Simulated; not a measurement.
# LiHg2: further runs on a relaxed guess, part 3 of 3

Aim: for this structure of LiHg2, compute bands, density of states and charges, tighten the relaxation and test it by its phonons.

DFT PBE, scalar-relativistic, plane waves, PAW. The steps go on from the part before.

## Step 5: Force constants and dispersion

input.yaml reads:

```yaml
crystal:
  lattice:
    - [4.8583723203, 2.88e-08, 0.0]
    - [-2.4291861851, 4.207473836, 0.0]
    - [0.0, 0.0, 3.2666387163]
  atoms:
    - { symbol: Li, position: [0.0, 0.0, 0.0] }
    - { symbol: Hg, position: [0.6666666667, 0.3333333333, 0.643118169] }
    - { symbol: Hg, position: [0.3333333333, 0.6666666667, 0.356881831] }
basis:
  ecutwfc: 420
kpoints:
  mp_grid: { grid: [12, 12, 14] }
hamiltonian:
  xc: pbe
scf:
  occupations: { method: fermi_dirac, width: 0.15 }
output:
  eigenvalues: true
phonons:
  method: dfpt
  eigenvectors: true
  qmesh: [2, 2, 2]
  temperatures: { t_max: 1000, t_step: 100 }
  qpath:
    path:
      - [[0.0, 0.0, 0.0], [0.5, 0.0, 0.0], [0.33333333, 0.33333333, 0.0], [0.0, 0.0, 0.0], [0.0, 0.0, 0.5], [0.5, 0.0, 0.5], [0.33333333, 0.33333333, 0.5], [0.0, 0.0, 0.5]]
      - [[0.5, 0.0, 0.5], [0.5, 0.0, 0.0]]
      - [[0.33333333, 0.33333333, 0.5], [0.33333333, 0.33333333, 0.0]]
    npoints: 8
```

Command:

```console
$ dft run input.yaml --threads 1 --pin off --max-ram 3072MiB --backend cpu --events-out ev --progress --plain --runs-dir out
```

Standard output:

```text
Warning: RAYON_NUM_THREADS=1 ignored (pool sized by the plan → 1); use --threads N
band count auto-derived: 27 (N_el = 43.0; filled up to band 22; 26 by the electrons, moments and atoms)
Engine: dft, x86_64-unknown-linux-gnu
Pseudopotentials: kind: paw
Pseudopotential: Li, paw, valence charge 3, recommended cutoff 420 eV (normal), Li.paw
Pseudopotential: Hg, paw, valence charge 20, recommended cutoff 420 eV (normal), Hg.paw
Functional definition: PBE
  parameter kappa = 0.804
  parameter beta = 0.06672455060314922
  exchange = pbe_x(kappa = kappa, mu = beta*pi^2/3)
  correlation = pbe_c(beta = beta)
Crystal: 3 atoms, lattice volume = 66.775 Å³
Basis set: ecut = 420 eV, 1289 PW (Γ), exchange–correlation on 72×72×48 points (8 copies of the dense FFT grid, shifted against one another)
Bands: 27, of which v1, the nominal top of the filled ones, is band 22 counted from 1 (21 counted from 0)
Symmetry: 12 space group operations
k-points: 224 of 2016
Non-local potential: Li, projectors of the file, l = 0: 3, l = 1: 2, l = 2: 1
Non-local potential: Hg, projectors of the file, l = 0: 3, l = 1: 2, l = 2: 2, l = 3: 1
PAW form: soft (Blöchl's): semilocal exchange-correlation on the pseudo side does not see the compensation charge
PAW one-centre angular grid: Li, 110 points (default); XC on 64 Gauss nodes
PAW one-centre angular grid: Hg, 590 points (default); XC on 64 Gauss nodes
Initial density: superposition of atomic densities (neutral atoms: chi_scale 0, normalization atom), corrected by the library's trained network
Initial wavefunctions: pseudopotential atomic-orbital guess
Functional: x = pbe(κ = 0.804, μ = 0.2195149727645171), c = pbe(β = 0.06672455060314922)
SCF iter   1: F=—  HF=-27832.304146 eV  |F-HF|=—  |Δ(HF+E_count)|=         —  Δρ=1.15e-3  dr2=1.25e-3  ethr=1.77e-3  ⟨swp⟩=5.5  Hψ=23267  notcnv=0
preconditioner: auto → Kerker (q_TF=auto, 2.535 Å⁻¹)  [metal: Δε(μ)=0.039 eV  Ē_g=10.913 eV  σ=0.150 eV  W_gap=0.06  n_scr=20 (ndim 8)  ℏωp=22.7 eV  f_vac=0.000  D(μ)=0.92/eV (n_scr^D=6)]
SCF iter   2: F=—  HF=-27832.305138 eV  |F-HF|=—  |Δ(HF+E_count)|=   9.92e-4  Δρ=7.15e-4  dr2=5.31e-4  ethr=2.91e-6  ⟨swp⟩=2.1  Hψ=10400  notcnv=0
SCF iter   3: F=—  HF=-27832.305074 eV  |F-HF|=—  |Δ(HF+E_count)|=   6.41e-5  Δρ=1.97e-4  dr2=3.85e-5  ethr=1.23e-6  ⟨swp⟩=2.1  Hψ=8813  notcnv=0
SCF iter   4: F=—  HF=-27832.305073 eV  |F-HF|=—  |Δ(HF+E_count)|=   1.10e-6  Δρ=8.10e-5  dr2=7.96e-6  ethr=8.95e-8  ⟨swp⟩=2.0  Hψ=10369  notcnv=0
SCF iter   5: F=—  HF=-27832.305076 eV  |F-HF|=—  |Δ(HF+E_count)|=   2.42e-6  Δρ=2.68e-5  dr2=8.16e-7  ethr=1.85e-8  ⟨swp⟩=1.8  Hψ=6250  notcnv=0
SCF iter   6: F=—  HF=-27832.305077 eV  |F-HF|=—  |Δ(HF+E_count)|=   1.42e-6  Δρ=7.97e-6  dr2=8.06e-8  ethr=1.90e-9  ⟨swp⟩=2.0  Hψ=6835  notcnv=0
SCF iter   7: F=—  HF=-27832.305077 eV  |F-HF|=—  |Δ(HF+E_count)|=   8.27e-9  Δρ=2.54e-6  dr2=9.97e-9  ethr=1.87e-10  ⟨swp⟩=2.6  Hψ=8843  notcnv=0
SCF iter   8: F=—  HF=-27832.305077 eV  |F-HF|=—  |Δ(HF+E_count)|=  9.57e-10  Δρ=1.01e-6  dr2=1.69e-9  ethr=2.32e-11  ⟨swp⟩=2.0  Hψ=9027  notcnv=0
SCF iter   9: F=—  HF=-27832.305077 eV  |F-HF|=—  |Δ(HF+E_count)|=  3.71e-10  Δρ=3.66e-7  dr2=9.11e-11  ethr=3.94e-12  ⟨swp⟩=2.7  Hψ=9033  notcnv=0
SCF iter  10: F=-27832.305077 eV  HF=-27832.305077 eV  |F-HF|=0.00e0  |Δ(HF+E_count)|=  4.37e-11  Δρ=7.65e-8  dr2=2.81e-12  ethr=1.00e-12  ⟨swp⟩=4.4  Hψ=25728  notcnv=0
SCF 1 converged in 10 iterations: F = -27832.305077 eV  dr2 = 2.81e-12
phonons: the bands overlap, so this run is a metal and interpolates without the dipole-dipole term. If the crystal is really an insulator or semiconductor, its LO-TO splitting is missing
NSCF: frozen V_eff on 224 k-points
NSCF: frozen V_eff on 554 k-points
DFPT response loops at q = (0, 0, 0) (fractional): preconditioner auto → Kerker (q_TF=auto, 2.535 Å⁻¹) (partly filled bands, converged f_vac=0.000); β = 1.00, the filter's whole step (`scf.mixing.beta` (0.50) is not read by the response loops under this deck's `scf.mixing.preconditioner`; to damp them name `kerker` or `kerker_dos`, under which they read `scf.mixing.beta`, and type it under 1.00, their step now; both keys bind the ground state too); Broyden in place of MSR1
NSCF: frozen V_eff on 1108 k-points
DFPT response loops at q = (0, 0, -0.5) (fractional): mixed as the last ones told, above
NSCF: frozen V_eff on 1108 k-points
DFPT response loops at q = (0, -0.5, 0) (fractional): mixed as the last ones told, above
NSCF: frozen V_eff on 1108 k-points
DFPT response loops at q = (0, -0.5, -0.5) (fractional): mixed as the last ones told, above
SCF converged after 10 iterations
Free energy (F): -27832.305077 eV
Harris-Foulkes:  -27832.305077 eV  (|F-HF|=0.00e0)
Internal energy: -27832.236928 eV  (E = F + TS)
E sigma→0 (E₀):  -27832.271003 eV
Entropy (-TS):   -0.068149 eV (-22.716 meV/atom)
Fermi energy:    10.975735 eV
--- Per-component energies (eV) ---
  E_band       = -999.273499
  E_kinetic    = 1229.557892
  E_local      = -6227.251148  (includes V_loc(G=0)·N_el)
  E_nonlocal   = 109.564030
  E_hartree    = 2662.159815
  E_xc         = -452.379040
  E_vxc        = -539.462458  (∫ρ·V_xc dr)
  E_paw        = -19909.483927  (= ΣΔE_a)
  E_vpaw       = -896.003301  (= ΣTr[D̂ρ^β])
  E_aug_tail   = 0.001885  (compensation charges beyond the density's cutoff)
  E_ewald      = -5244.406435
  E_smearing   = -0.068149  (= −TS)
  E_closure    = 0.000000  (closes the sum)
  Σ components = -27832.305077   (vs F -27832.305077, Δ=0.00e0)
--- Band table (eV; the first three rows and the last of 224) ---
  k-point 0: bands = ["-104.0382", "-104.0356", "-52.4994", "-52.4994", "-52.4632", "-52.4632", "-52.4441", "-52.4399", "-36.0846", "2.7619", "3.3989", "3.6312", "3.6312", "3.6524", "3.7975", "3.7975", "4.5366", "4.5366", "4.6185", "4.6185", "11.3785", "12.7895", "12.7895", "14.1915", "14.1915", "15.5310", "19.1153"]
  k-point 1: bands = ["-104.0381", "-104.0356", "-52.4993", "-52.4993", "-52.4632", "-52.4632", "-52.4448", "-52.4407", "-36.0845", "2.8380", "3.4470", "3.6122", "3.6122", "3.7000", "3.7819", "3.7819", "4.5190", "4.5190", "4.6321", "4.6321", "11.3940", "12.8939", "12.8939", "14.2502", "14.2502", "15.5364", "17.5384"]
  k-point 2: bands = ["-104.0381", "-104.0356", "-52.4990", "-52.4990", "-52.4632", "-52.4632", "-52.4467", "-52.4429", "-36.0841", "3.0388", "3.5624", "3.5624", "3.5932", "3.7303", "3.7303", "3.8549", "4.4948", "4.4948", "4.6521", "4.6521", "11.4270", "13.1929", "13.1929", "14.4272", "14.4272", "15.4999", "15.9880"]
  k-point 223: bands = ["-104.0366", "-104.0366", "-52.5005", "-52.4844", "-52.4844", "-52.4600", "-52.4527", "-52.4527", "-36.0819", "3.3479", "3.3594", "3.3594", "3.5000", "4.0139", "4.0139", "4.1308", "4.8085", "4.9018", "4.9018", "9.0968", "9.0968", "10.8072", "10.8072", "11.1858", "14.8548", "18.9283", "18.9283"]
--- Phonons (Γ-DFPT): 4 representative perturbations + reference (Σ response iterations 13) ---
  ASR residual: 1.301e-4 → 0.000e0 eV/Å²; symmetrization residual: 3.492e-6 eV/Å²
  ASR residual per site (eV/Å²): 2.08e-5 1.30e-4 1.30e-4
  Γ frequencies (cm⁻¹): 0.00 0.00 0.00 25.58 89.47 89.47 116.12 171.36 171.36
--- Phonons (arbitrary-q DFPT): 4 irreducible q on the 2×2×2 mesh ---
  q = [0.0000, 0.0000, 0.0000] (star 1, of the zone-centre solve; hermiticity 1.11e-6, symmetrization 5.57e-7): -0.00 -0.00 0.00 25.58 89.47 89.47 116.12 171.36 171.36
  q = [0.0000, 0.0000, -0.5000] (star 1, 4 solved perturbations in 1556 linear systems a pass and spin channel, the states on 554 of 2016 k-point pairs; hermiticity 1.32e-5, symmetrization 6.61e-6): 25.21 25.21 56.04 61.26 76.31 76.31 176.63 176.63 216.76
  q = [0.0000, -0.5000, 0.0000] (star 3, 6 solved perturbations on 554 of 2016 k-point pairs; hermiticity 2.40e-5, symmetrization 1.17e-6): -21.04 7.54 8.66 50.87 79.47 79.79 122.08 182.36 185.19
  q = [0.0000, -0.5000, -0.5000] (star 3, 6 solved perturbations on 554 of 2016 k-point pairs; hermiticity 2.43e-5, symmetrization 5.41e-7): -15.14 33.38 45.57 74.08 76.90 83.10 171.90 175.05 228.44
  sum rule: each row above includes the acoustic sum rule's correction from the zone centre's row sums; it moved no ω² by more than (0.90 cm⁻¹)²
  mesh force constants: q→R imaginary residual 1.82e-17; ASR residual 1.301e-4 → 0.000e0 eV/Å²; symmetrization residual 2.665e-15 eV/Å²
  interpolated dispersion: 75 rows × 9 modes
  density of states and harmonic sums: on the 16×16×20 q-mesh, interpolated from the force constants of a 2×2×2 supercell (no non-analytic term)
  largest difference from the sums on the solved wave vectors: F 8.47e-2 eV, S 1.12e-4 and C_V 2.74e-5 eV/K
  zero-point energy: 0.049988 eV/cell   skipped modes (ω ≤ 0): 405, of them read as no rigid motion or as one in doubt: 402 (8.062e-1 modes/cell left out, lowest -24.48 cm⁻¹)   left out of the sums: 8.96e-2 of the cell's modes: C_V's classical limit lies that fraction below 3 k_B per atom; for a crystal, a wire or a layer, F and S can be off by more, and a phonons.interpolated_qmesh denser along its periods is the remedy for the sampling
```

It took 14 min on 1 thread of Intel Xeon 6975P-C (Granite Rapids), shared host; peak memory 2.1 GiB.

From phbands.tsv, interpolated from the 2×2×2 mesh, the frequencies at the labelled points (cm⁻¹; i: imaginary):

```
point                       frequencies
    M      21i 8 9 51 80 80 122 182 185
    K  25i 20i 20i 65 65 93 122 184 184
    A     25 25 56 61 76 76 177 177 217
    L    15i 33 46 74 77 83 172 175 228
    H     21 40 40 72 72 85 174 174 230
```

Phonon density of states in bins of 10 cm⁻¹:

(bin centre (cm⁻¹), share of modes (%)): (-20, 2.7), (-10, 4.7), (0, 3.0), (10, 5.8), (20, 6.5), (30, 5.1), (40, 4.3), (50, 4.6), (60, 4.9), (70, 5.7), (80, 14.1), (90, 5.2), (100, 0.0), (110, 0.0), (120, 1.1), (130, 1.2), (140, 0.8), (150, 0.7), (160, 0.7), (170, 6.0), (180, 17.5), (190, 0.8), (200, 0.9), (210, 1.1), (220, 1.7), (230, 0.7)

With imaginary modes the harmonic sums leave part of the spectrum out, so they are not quoted.

## Step 6: Results

What follows sums up all 3 parts.

| quantity | value |
| --- | --- |
| gap | none (metal) |
| states at the Fermi level | 1.05 per eV per cell |
| Bader charges | Li +0.87, Hg -0.43 e |
| highest frequency on the q mesh | 228 cm⁻¹ |
| lowest mode on the q mesh | 21i cm⁻¹ at q = (0.000, -0.500, 0.000) |

What this shows: There is no gap at this level. Charge transfer between the atoms is strong (Bader charges up to 0.9 e). A mode at q = (0.00, -0.50, 0.00) is imaginary (21i cm⁻¹); the crystal would distort at that wave vector. The q mesh is coarse, so values between its points are rough. These runs have no spin-orbit coupling; with Hg it would split and shift bands. In a metal such response values depend on mesh and smearing, which were not converged here.
